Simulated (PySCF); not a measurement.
# CH9BSi2: core binding energies at several levels of theory, part 2 of 3

PySCF 2.14.0. Atoms count from 0. The steps go on from the part before.

### 6 Core holes by ΔSCF: PBE, X2C

What the job is given:

```
{"job": {"kind": "xps", "xc": "PBE"}, "charge": 0, "multiplicity": 1}
B      2.048016     0.637716    -0.847278
Si     0.912044    -0.907287    -0.232647
C     -0.927397    -0.722106    -0.620888
Si    -1.754564     0.694646     0.298020
H      1.651022     1.448009    -1.653139
H      3.185456     0.756123    -0.454802
H      1.470269    -2.115794    -0.936709
H      1.088966    -1.153452     1.236988
H     -1.039004    -0.552834    -1.705706
H     -1.456056    -1.659786    -0.380436
H     -1.801322     0.404057     1.764251
H     -3.150984     0.926837    -0.185474
H     -0.974840     1.958774     0.102039
```

With the program's defaults for keys left out, this is: delta-SCF UKS PBE, pcX-2 on the ionised atom, pcseg-1 elsewhere, spin-free X2C.

Log:

```text
ground state, core basis on atom 0 (B), 140 functions
  cycle   1  E = -647.93689506  |g| = 4.22e-01
  cycle   2  E = -647.86046444  |g| = 6.59e-01
  cycle   3  E = -647.98573140  |g| = 8.21e-02
  cycle   4  E = -647.98806331  |g| = 1.99e-02
  cycle   5  E = -647.98820191  |g| = 5.16e-03
  cycle   6  E = -647.98821237  |g| = 1.38e-03
  cycle   7  E = -647.98821117  |g| = 2.85e-04
  E(ground) = -647.98760192 Eh
hole in B 1s of atom 0
  cycle   1  E = -640.37635311  |g| = 1.15e+00
  cycle   2  E = -637.91504736  |g| = 2.07e+00
  cycle   3  E = -640.62910940  |g| = 4.43e-01
  cycle   4  E = -640.00968071  |g| = 8.42e-01
  cycle   5  E = -640.77848132  |g| = 1.72e-01
  cycle   6  E = -640.79382639  |g| = 1.50e-01
  cycle   7  E = -640.63886865  |g| = 3.32e-01
  cycle   8  E = -640.71891051  |g| = 2.61e-01
  cycle   9  E = -640.72330241  |g| = 2.56e-01
  cycle  10  E = -640.76951003  |g| = 1.87e-01
  cycle  11  E = -640.81001199  |g| = 2.90e-02
  cycle  12  E = -640.80859878  |g| = 4.43e-02
  cycle  13  E = -640.81064264  |g| = 9.33e-03
  cycle  14  E = -640.81069455  |g| = 7.76e-03
  cycle  15  E = -640.81074531  |g| = 1.19e-03
  cycle  16  E = -640.81074568  |g| = 1.14e-03
  cycle  17  E = -640.81074700  |g| = 1.01e-03
  cycle  18  E = -640.81074723  |g| = 2.61e-04
  E(ion) = -640.81019327 Eh   <S^2> = 1.0710   hole on atom = 1.000   binding energy = 195.307 eV
ground state, core basis on atom 1 (Si), 151 functions
  cycle   1  E = -648.06174689  |g| = 2.66e-01
  cycle   2  E = -648.06178817  |g| = 3.78e-02
  cycle   3  E = -648.06178231  |g| = 2.88e-02
  cycle   4  E = -648.06191165  |g| = 5.81e-03
  cycle   5  E = -648.06192300  |g| = 1.54e-03
  cycle   6  E = -648.06192371  |g| = 1.49e-04
  E(ground) = -648.06156175 Eh
hole in Si 1s of atom 1
  cycle   1  E = -579.24918963  |g| = 4.42e+00
  cycle   2  E = -579.12465055  |g| = 2.35e+00
  cycle   3  E = -579.88259024  |g| = 8.39e-01
  cycle   4  E = -580.28197433  |g| = 3.06e-01
  cycle   5  E = -580.34097525  |g| = 5.95e-02
  cycle   6  E = -580.34198162  |g| = 4.30e-02
  cycle   7  E = -580.34302709  |g| = 6.46e-03
  cycle   8  E = -580.34305297  |g| = 9.00e-04
  cycle   9  E = -580.34305204  |g| = 4.10e-04
  E(ion) = -580.34274851 Eh   <S^2> = 0.7514   hole on atom = 1.000   binding energy = 1842.723 eV
hole in Si 2p of atom 1
  cycle   1  E = -643.83577242  |g| = 1.23e+00
  cycle   2  E = -643.56624807  |g| = 1.25e+00
  cycle   3  E = -644.12952411  |g| = 2.42e-01
  cycle   4  E = -644.16866608  |g| = 8.28e-02
  cycle   5  E = -644.17184515  |g| = 4.46e-02
  cycle   6  E = -644.17301690  |g| = 5.65e-03
  cycle   7  E = -644.17303592  |g| = 9.77e-04
  cycle   8  E = -644.17303673  |g| = 3.60e-04
  E(ion) = -644.17269790 Eh   <S^2> = 0.7517   hole on atom = 1.002   binding energy = 105.821 eV
  2p3/2 = 105.637 eV   2p1/2 = 106.261 eV
ground state, core basis on atom 2 (C), 140 functions
  cycle   1  E = -647.99586615  |g| = 7.29e-02
  cycle   2  E = -647.99572971  |g| = 2.83e-02
  cycle   3  E = -647.99558759  |g| = 3.68e-02
  cycle   4  E = -647.99596443  |g| = 4.25e-03
  cycle   5  E = -647.99597163  |g| = 2.93e-04
  E(ground) = -647.99578701 Eh
hole in C 1s of atom 2
  cycle   1  E = -636.79053652  |g| = 1.53e+00
  cycle   2  E = -635.65929260  |g| = 2.10e+00
  cycle   3  E = -637.31167770  |g| = 3.50e-01
  cycle   4  E = -637.36375510  |g| = 1.11e-01
  cycle   5  E = -637.37081668  |g| = 2.50e-02
  cycle   6  E = -637.37125958  |g| = 4.22e-03
  cycle   7  E = -637.37127277  |g| = 1.27e-03
  cycle   8  E = -637.37127347  |g| = 3.54e-04
  E(ion) = -637.37103018 Eh   <S^2> = 0.7611   hole on atom = 1.000   binding energy = 289.114 eV
ground state, core basis on atom 3 (Si), 151 functions
  cycle   1  E = -648.06249175  |g| = 2.67e-01
  cycle   2  E = -648.06247785  |g| = 4.44e-02
  cycle   3  E = -648.06230221  |g| = 4.38e-02
  cycle   4  E = -648.06266531  |g| = 1.34e-02
  cycle   5  E = -648.06271250  |g| = 1.46e-03
  cycle   6  E = -648.06271289  |g| = 1.68e-04
  E(ground) = -648.06219677 Eh
hole in Si 1s of atom 3
  cycle   1  E = -579.24199956  |g| = 4.42e+00
  cycle   2  E = -578.88939433  |g| = 2.43e+00
  cycle   3  E = -579.75994467  |g| = 9.01e-01
  cycle   4  E = -580.26391634  |g| = 3.15e-01
  cycle   5  E = -580.32581231  |g| = 7.38e-02
  cycle   6  E = -580.32825447  |g| = 4.58e-02
  cycle   7  E = -580.32944637  |g| = 1.13e-02
  cycle   8  E = -580.32952615  |g| = 1.81e-03
  cycle   9  E = -580.32952788  |g| = 4.86e-04
  E(ion) = -580.32912077 Eh   <S^2> = 0.7515   hole on atom = 1.000   binding energy = 1843.111 eV
hole in Si 2p of atom 3
  cycle   1  E = -643.82861560  |g| = 1.23e+00
  cycle   2  E = -643.60608067  |g| = 1.21e+00
  cycle   3  E = -644.11996638  |g| = 2.34e-01
  cycle   4  E = -644.15399004  |g| = 9.66e-02
  cycle   5  E = -644.15833073  |g| = 5.22e-02
  cycle   6  E = -644.15994149  |g| = 7.01e-03
  cycle   7  E = -644.15997381  |g| = 1.10e-03
  cycle   8  E = -644.15997543  |g| = 3.85e-04
  E(ion) = -644.15953979 Eh   <S^2> = 0.7517   hole on atom = 1.002   binding energy = 106.197 eV
  2p3/2 = 105.995 eV   2p1/2 = 106.618 eV
```

Wall time 19 s (1 thread of Arm Neoverse V1, shared host); peak memory 0.55 GiB.

The holes in one table. −ε is the ground-state orbital energy:

| hole | stands for | environment | ΔSCF (eV; 2p as the shell's mean) | −ε (eV) | ⟨S²⟩ |
| --- | --- | --- | --- | --- | --- |
| B1s on B0 | B0 | boron bonded to Si, 2 H | 195.31 (doubtful) | 177.8 | 1.071 |
| Si1s on Si1 | Si1 | silicon bonded to C, B, 2 H | 1842.72 | 1783.2 | 0.751 |
| Si2p on Si1 | Si1 | silicon bonded to C, B, 2 H | 105.84 | 93.8 | 0.752 |
| C1s on C2 | C2 | sp3 CH2 bonded to 2 Si | 289.11 | 269.0 | 0.761 |
| Si1s on Si3 | Si3 | silicon bonded to C, 3 H | 1843.11 | 1783.4 | 0.751 |
| Si2p on Si3 | Si3 | silicon bonded to C, 3 H | 106.20 | 94.0 | 0.752 |

Doubtful: the ion did not converge, its hole moved, or its ⟨S²⟩ is well above 0.75.

With the spin-orbit splitting: Si1 2p3/2 105.64, 2p1/2 106.26 eV; Si3 2p3/2 105.99, 2p1/2 106.62 eV. The table gives each 2p level as the mean over the whole 2p shell (two parts 2p3/2, one part 2p1/2), which differs a little from the single hole in the log.

### 7 Core-electron binding energies: HF, X2C

Settings changed since step 6:

```diff
@@ -1,2 +1,2 @@
-{"job": {"kind": "xps", "xc": "PBE"}, "charge": 0, "multiplicity": 1}
+{"job": {"kind": "xps", "xc": "HF"}, "charge": 0, "multiplicity": 1}
 B      2.048016     0.637716    -0.847278
```

Level: delta-SCF UKS HF, pcX-2 on the ionised atom, pcseg-1 elsewhere, spin-free X2C.

Log:

```text
ground state, core basis on atom 0 (B), 140 functions
  cycle   1  E = -646.63950630  |g| = 3.24e-01
  cycle   2  E = -646.69161873  |g| = 8.99e-02
  cycle   3  E = -646.69610456  |g| = 2.19e-02
  cycle   4  E = -646.69636066  |g| = 5.35e-03
  cycle   5  E = -646.69637540  |g| = 1.74e-03
  cycle   6  E = -646.69637740  |g| = 4.16e-04
  E(ground) = -646.69637740 Eh
hole in B 1s of atom 0
  cycle   1  E = -639.07753625  |g| = 1.13e+00
  cycle   2  E = -639.32126218  |g| = 5.03e-01
  cycle   3  E = -639.46596338  |g| = 1.38e-01
  cycle   4  E = -639.47919218  |g| = 3.12e-02
  cycle   5  E = -639.48120519  |g| = 1.64e-02
  cycle   6  E = -639.48186589  |g| = 6.85e-03
  cycle   7  E = -639.48200541  |g| = 2.96e-03
  cycle   8  E = -639.48202863  |g| = 1.47e-03
  cycle   9  E = -639.48203532  |g| = 5.47e-04
  cycle  10  E = -639.48203614  |g| = 1.83e-04
  E(ion) = -639.48203614 Eh   <S^2> = 0.7765   hole on atom = 1.000   binding energy = 196.312 eV
ground state, core basis on atom 1 (Si), 151 functions
  cycle   1  E = -646.77161976  |g| = 7.18e-02
  cycle   2  E = -646.77178132  |g| = 5.86e-03
  cycle   3  E = -646.77178841  |g| = 1.29e-03
  cycle   4  E = -646.77178912  |g| = 4.57e-04
  E(ground) = -646.77178912 Eh
hole in Si 1s of atom 1
  cycle   1  E = -577.84523769  |g| = 4.32e+00
  cycle   2  E = -578.79586653  |g| = 1.01e+00
  cycle   3  E = -578.90081923  |g| = 8.61e-02
  cycle   4  E = -578.90315549  |g| = 1.69e-02
  cycle   5  E = -578.90333276  |g| = 5.16e-03
  cycle   6  E = -578.90337197  |g| = 2.62e-03
  cycle   7  E = -578.90338448  |g| = 1.52e-03
  cycle   8  E = -578.90339139  |g| = 6.73e-04
  cycle   9  E = -578.90339300  |g| = 1.92e-04
  E(ion) = -578.90339300 Eh   <S^2> = 0.7550   hole on atom = 1.000   binding energy = 1846.793 eV
hole in Si 2p of atom 1
  cycle   1  E = -642.55594698  |g| = 1.21e+00
  cycle   2  E = -642.84840649  |g| = 4.04e-01
  cycle   3  E = -642.88117545  |g| = 2.95e-02
  cycle   4  E = -642.88178507  |g| = 1.09e-02
  cycle   5  E = -642.88192639  |g| = 5.39e-03
  cycle   6  E = -642.88198829  |g| = 2.69e-03
  cycle   7  E = -642.88200504  |g| = 1.35e-03
  cycle   8  E = -642.88200997  |g| = 4.74e-04
  E(ion) = -642.88200997 Eh   <S^2> = 0.7605   hole on atom = 1.002   binding energy = 105.846 eV
  2p3/2 = 105.657 eV   2p1/2 = 106.251 eV
ground state, core basis on atom 2 (C), 140 functions
  cycle   1  E = -646.70637231  |g| = 2.73e-02
  cycle   2  E = -646.70647185  |g| = 4.16e-03
  cycle   3  E = -646.70647774  |g| = 1.65e-03
  cycle   4  E = -646.70647866  |g| = 4.06e-04
  E(ground) = -646.70647866 Eh
hole in C 1s of atom 2
  cycle   1  E = -635.48946734  |g| = 1.50e+00
  cycle   2  E = -635.83306856  |g| = 8.17e-01
  cycle   3  E = -636.05989990  |g| = 1.06e-01
  cycle   4  E = -636.06468601  |g| = 1.97e-02
  cycle   5  E = -636.06527144  |g| = 1.14e-02
  cycle   6  E = -636.06559055  |g| = 3.64e-03
  cycle   7  E = -636.06562321  |g| = 8.48e-04
  cycle   8  E = -636.06562448  |g| = 3.05e-04
  E(ion) = -636.06562448 Eh   <S^2> = 0.7847   hole on atom = 1.000   binding energy = 289.552 eV
ground state, core basis on atom 3 (Si), 151 functions
  cycle   1  E = -646.77193978  |g| = 7.25e-02
  cycle   2  E = -646.77212892  |g| = 8.32e-03
  cycle   3  E = -646.77214236  |g| = 3.17e-03
  cycle   4  E = -646.77214528  |g| = 7.23e-04
  cycle   5  E = -646.77214555  |g| = 1.66e-04
  E(ground) = -646.77214555 Eh
hole in Si 1s of atom 3
  cycle   1  E = -577.83312387  |g| = 4.32e+00
  cycle   2  E = -578.78475746  |g| = 1.00e+00
  cycle   3  E = -578.88236175  |g| = 8.04e-02
  cycle   4  E = -578.88422035  |g| = 1.57e-02
  cycle   5  E = -578.88437551  |g| = 5.34e-03
  cycle   6  E = -578.88441474  |g| = 2.73e-03
  cycle   7  E = -578.88442871  |g| = 1.53e-03
  cycle   8  E = -578.88443568  |g| = 6.44e-04
  cycle   9  E = -578.88443707  |g| = 1.76e-04
  E(ion) = -578.88443707 Eh   <S^2> = 0.7550   hole on atom = 1.000   binding energy = 1847.319 eV
hole in Si 2p of atom 3
  cycle   1  E = -642.54511136  |g| = 1.20e+00
  cycle   2  E = -642.83616862  |g| = 3.94e-01
  cycle   3  E = -642.86450068  |g| = 2.86e-02
  cycle   4  E = -642.86504873  |g| = 1.07e-02
  cycle   5  E = -642.86518425  |g| = 5.57e-03
  cycle   6  E = -642.86524796  |g| = 2.87e-03
  cycle   7  E = -642.86526701  |g| = 1.38e-03
  cycle   8  E = -642.86527229  |g| = 4.79e-04
  E(ion) = -642.86527229 Eh   <S^2> = 0.7605   hole on atom = 1.002   binding energy = 106.311 eV
  2p3/2 = 106.119 eV   2p1/2 = 106.713 eV
```

It took 19 s on 1 thread of Arm Neoverse V1, shared host; peak memory 0.55 GiB.

The holes in one table. −ε is the ground-state orbital energy:

| hole | stands for | environment | ΔSCF (eV; 2p as the shell's mean) | −ε (eV) | ⟨S²⟩ |
| --- | --- | --- | --- | --- | --- |
| B1s on B0 | B0 | boron bonded to Si, 2 H | 196.31 | 207.3 | 0.776 |
| Si1s on Si1 | Si1 | silicon bonded to C, B, 2 H | 1846.79 | 1875.6 | 0.755 |
| Si2p on Si1 | Si1 | silicon bonded to C, B, 2 H | 105.85 | 114.7 | 0.761 |
| C1s on C2 | C2 | sp3 CH2 bonded to 2 Si | 289.55 | 305.2 | 0.785 |
| Si1s on Si3 | Si3 | silicon bonded to C, 3 H | 1847.32 | 1875.9 | 0.755 |
| Si2p on Si3 | Si3 | silicon bonded to C, 3 H | 106.32 | 115.0 | 0.760 |

With the spin-orbit splitting: Si1 2p3/2 105.66, 2p1/2 106.25 eV; Si3 2p3/2 106.12, 2p1/2 106.71 eV. The table gives each 2p level as the mean over the whole 2p shell (two parts 2p3/2, one part 2p1/2), which differs a little from the single hole in the log.

### 8 Core holes by ΔSCF: SCAN, X2C

Settings changed since step 7:

```diff
@@ -1,2 +1,2 @@
-{"job": {"kind": "xps", "xc": "HF"}, "charge": 0, "multiplicity": 1}
+{"job": {"kind": "xps", "basis": "pcX-1"}, "charge": 0, "multiplicity": 1}
 B      2.048016     0.637716    -0.847278
```

Level: delta-SCF UKS SCAN, pcX-1 on the ionised atom, pcseg-1 elsewhere, spin-free X2C.

Log:

```text
ground state, core basis on atom 0 (B), 119 functions
  cycle   1  E = -648.30105221  |g| = 4.04e-01
  cycle   2  E = -648.25611358  |g| = 5.49e-01
  cycle   3  E = -648.34567551  |g| = 5.70e-02
  cycle   4  E = -648.34687403  |g| = 1.40e-02
  cycle   5  E = -648.34694319  |g| = 3.78e-03
  cycle   6  E = -648.34694862  |g| = 9.36e-04
  cycle   7  E = -648.34694957  |g| = 2.59e-04
  E(ground) = -648.41301489 Eh
hole in B 1s of atom 0
  cycle   1  E = -640.72083568  |g| = 1.14e+00
  cycle   2  E = -638.59171769  |g| = 1.88e+00
  cycle   3  E = -640.96057833  |g| = 4.39e-01
  cycle   4  E = -640.98657545  |g| = 4.16e-01
  cycle   5  E = -641.10386178  |g| = 2.03e-01
  cycle   6  E = -641.13593945  |g| = 5.16e-02
  cycle   7  E = -641.03101174  |g| = 2.90e-01
  cycle   8  E = -641.12751542  |g| = 1.13e-01
  cycle   9  E = -641.11928402  |g| = 1.42e-01
  cycle  10  E = -641.11861709  |g| = 1.44e-01
  cycle  11  E = -641.13651066  |g| = 5.55e-02
  cycle  12  E = -641.13949924  |g| = 7.91e-03
  cycle  13  E = -641.13952517  |g| = 6.32e-03
  cycle  14  E = -641.13951155  |g| = 8.19e-03
  cycle  15  E = -641.13955899  |g| = 2.40e-03
  cycle  16  E = -641.13956567  |g| = 6.47e-04
  cycle  17  E = -641.13956647  |g| = 6.56e-04
  cycle  18  E = -641.13956702  |g| = 2.88e-04
  E(ion) = -641.20601901 Eh   <S^2> = 1.0944   hole on atom = 1.000   binding energy = 196.112 eV
ground state, core basis on atom 1 (Si), 131 functions
  cycle   1  E = -648.44619551  |g| = 1.80e-01
  cycle   2  E = -648.44628755  |g| = 2.69e-02
  cycle   3  E = -648.44630819  |g| = 1.12e-02
  cycle   4  E = -648.44631590  |g| = 3.62e-03
  cycle   5  E = -648.44631979  |g| = 2.82e-04
  E(ground) = -648.46864474 Eh
hole in Si 1s of atom 1
  cycle   1  E = -579.53251842  |g| = 4.35e+00
  cycle   2  E = -579.76402473  |g| = 2.05e+00
  cycle   3  E = -580.34992470  |g| = 6.24e-01
  cycle   4  E = -580.57041488  |g| = 1.96e-01
  cycle   5  E = -580.59523483  |g| = 4.14e-02
  cycle   6  E = -580.59562084  |g| = 3.12e-02
  cycle   7  E = -580.59619761  |g| = 4.59e-03
  cycle   8  E = -580.59621162  |g| = 1.27e-03
  cycle   9  E = -580.59621224  |g| = 1.74e-04
  E(ion) = -580.62662812 Eh   <S^2> = 0.7522   hole on atom = 1.000   binding energy = 1846.075 eV
hole in Si 2p of atom 1
  cycle   1  E = -644.18900023  |g| = 1.23e+00
  cycle   2  E = -644.11056144  |g| = 1.04e+00
  cycle   3  E = -644.49244420  |g| = 1.84e-01
  cycle   4  E = -644.51471952  |g| = 5.76e-02
  cycle   5  E = -644.51644673  |g| = 2.58e-02
  cycle   6  E = -644.51684526  |g| = 5.37e-03
  cycle   7  E = -644.51686136  |g| = 1.31e-03
  cycle   8  E = -644.51686204  |g| = 2.38e-04
  E(ion) = -644.55054347 Eh   <S^2> = 0.7521   hole on atom = 1.002   binding energy = 106.617 eV
  2p3/2 = 106.428 eV   2p1/2 = 107.049 eV
ground state, core basis on atom 2 (C), 119 functions
  cycle   1  E = -648.34766274  |g| = 4.47e-02
  cycle   2  E = -648.34739880  |g| = 5.28e-02
  cycle   3  E = -648.34816032  |g| = 9.07e-03
  cycle   4  E = -648.34818063  |g| = 3.02e-03
  cycle   5  E = -648.34818403  |g| = 3.38e-04
  E(ground) = -648.41290468 Eh
hole in C 1s of atom 2
  cycle   1  E = -637.11303032  |g| = 1.51e+00
  cycle   2  E = -636.36826530  |g| = 1.83e+00
  cycle   3  E = -637.64421155  |g| = 3.42e-01
  cycle   4  E = -637.69363232  |g| = 7.19e-02
  cycle   5  E = -637.69635083  |g| = 1.87e-02
  cycle   6  E = -637.69660091  |g| = 3.64e-03
  cycle   7  E = -637.69661311  |g| = 1.42e-03
  cycle   8  E = -637.69661529  |g| = 6.64e-04
  cycle   9  E = -637.69661605  |g| = 2.19e-04
  E(ion) = -637.75922006 Eh   <S^2> = 0.7677   hole on atom = 1.000   binding energy = 289.902 eV
ground state, core basis on atom 3 (Si), 131 functions
  cycle   1  E = -648.44642543  |g| = 1.83e-01
  cycle   2  E = -648.44602538  |g| = 5.87e-02
  cycle   3  E = -648.44567062  |g| = 6.43e-02
  cycle   4  E = -648.44686245  |g| = 6.21e-03
  cycle   5  E = -648.44687026  |g| = 3.12e-04
  E(ground) = -648.46908787 Eh
hole in Si 1s of atom 3
  cycle   1  E = -579.52313317  |g| = 4.35e+00
  cycle   2  E = -579.80075113  |g| = 2.02e+00
  cycle   3  E = -580.37069082  |g| = 5.86e-01
  cycle   4  E = -580.55507575  |g| = 1.96e-01
  cycle   5  E = -580.57878574  |g| = 5.69e-02
  cycle   6  E = -580.58028999  |g| = 2.85e-02
  cycle   7  E = -580.58075430  |g| = 5.55e-03
  cycle   8  E = -580.58077421  |g| = 1.73e-03
  cycle   9  E = -580.58077714  |g| = 2.93e-04
  E(ion) = -580.61154944 Eh   <S^2> = 0.7523   hole on atom = 1.000   binding energy = 1846.498 eV
hole in Si 2p of atom 3
  cycle   1  E = -644.17960095  |g| = 1.23e+00
  cycle   2  E = -644.14214899  |g| = 1.00e+00
  cycle   3  E = -644.48163765  |g| = 1.71e-01
  cycle   4  E = -644.49959482  |g| = 6.51e-02
  cycle   5  E = -644.50182291  |g| = 3.02e-02
  cycle   6  E = -644.50237720  |g| = 5.11e-03
  cycle   7  E = -644.50239092  |g| = 1.55e-03
  cycle   8  E = -644.50239397  |g| = 2.43e-04
  E(ion) = -644.53577530 Eh   <S^2> = 0.7519   hole on atom = 1.002   binding energy = 107.031 eV
  2p3/2 = 106.827 eV   2p1/2 = 107.447 eV
```

Wall time 26 s (1 thread of Arm Neoverse V1, shared host); peak memory 0.55 GiB.

The holes in one table. −ε is the ground-state orbital energy:

| hole | stands for | environment | ΔSCF (eV; 2p as the shell's mean) | −ε (eV) | ⟨S²⟩ |
| --- | --- | --- | --- | --- | --- |
| B1s on B0 | B0 | boron bonded to Si, 2 H | 196.11 (doubtful) | 180.6 | 1.094 |
| Si1s on Si1 | Si1 | silicon bonded to C, B, 2 H | 1846.08 | 1793.0 | 0.752 |
| Si2p on Si1 | Si1 | silicon bonded to C, B, 2 H | 106.64 | 95.9 | 0.752 |
| C1s on C2 | C2 | sp3 CH2 bonded to 2 Si | 289.90 | 273.4 | 0.768 |
| Si1s on Si3 | Si3 | silicon bonded to C, 3 H | 1846.50 | 1793.3 | 0.752 |
| Si2p on Si3 | Si3 | silicon bonded to C, 3 H | 107.03 | 96.2 | 0.752 |

Doubtful: the ion did not converge, its hole moved, or its ⟨S²⟩ is well above 0.75.

With the spin-orbit splitting: Si1 2p3/2 106.43, 2p1/2 107.05 eV; Si3 2p3/2 106.83, 2p1/2 107.45 eV. The table gives each 2p level as the mean over the whole 2p shell (two parts 2p3/2, one part 2p1/2), which differs a little from the single hole in the log.

(Continued in part 3 of 3.)
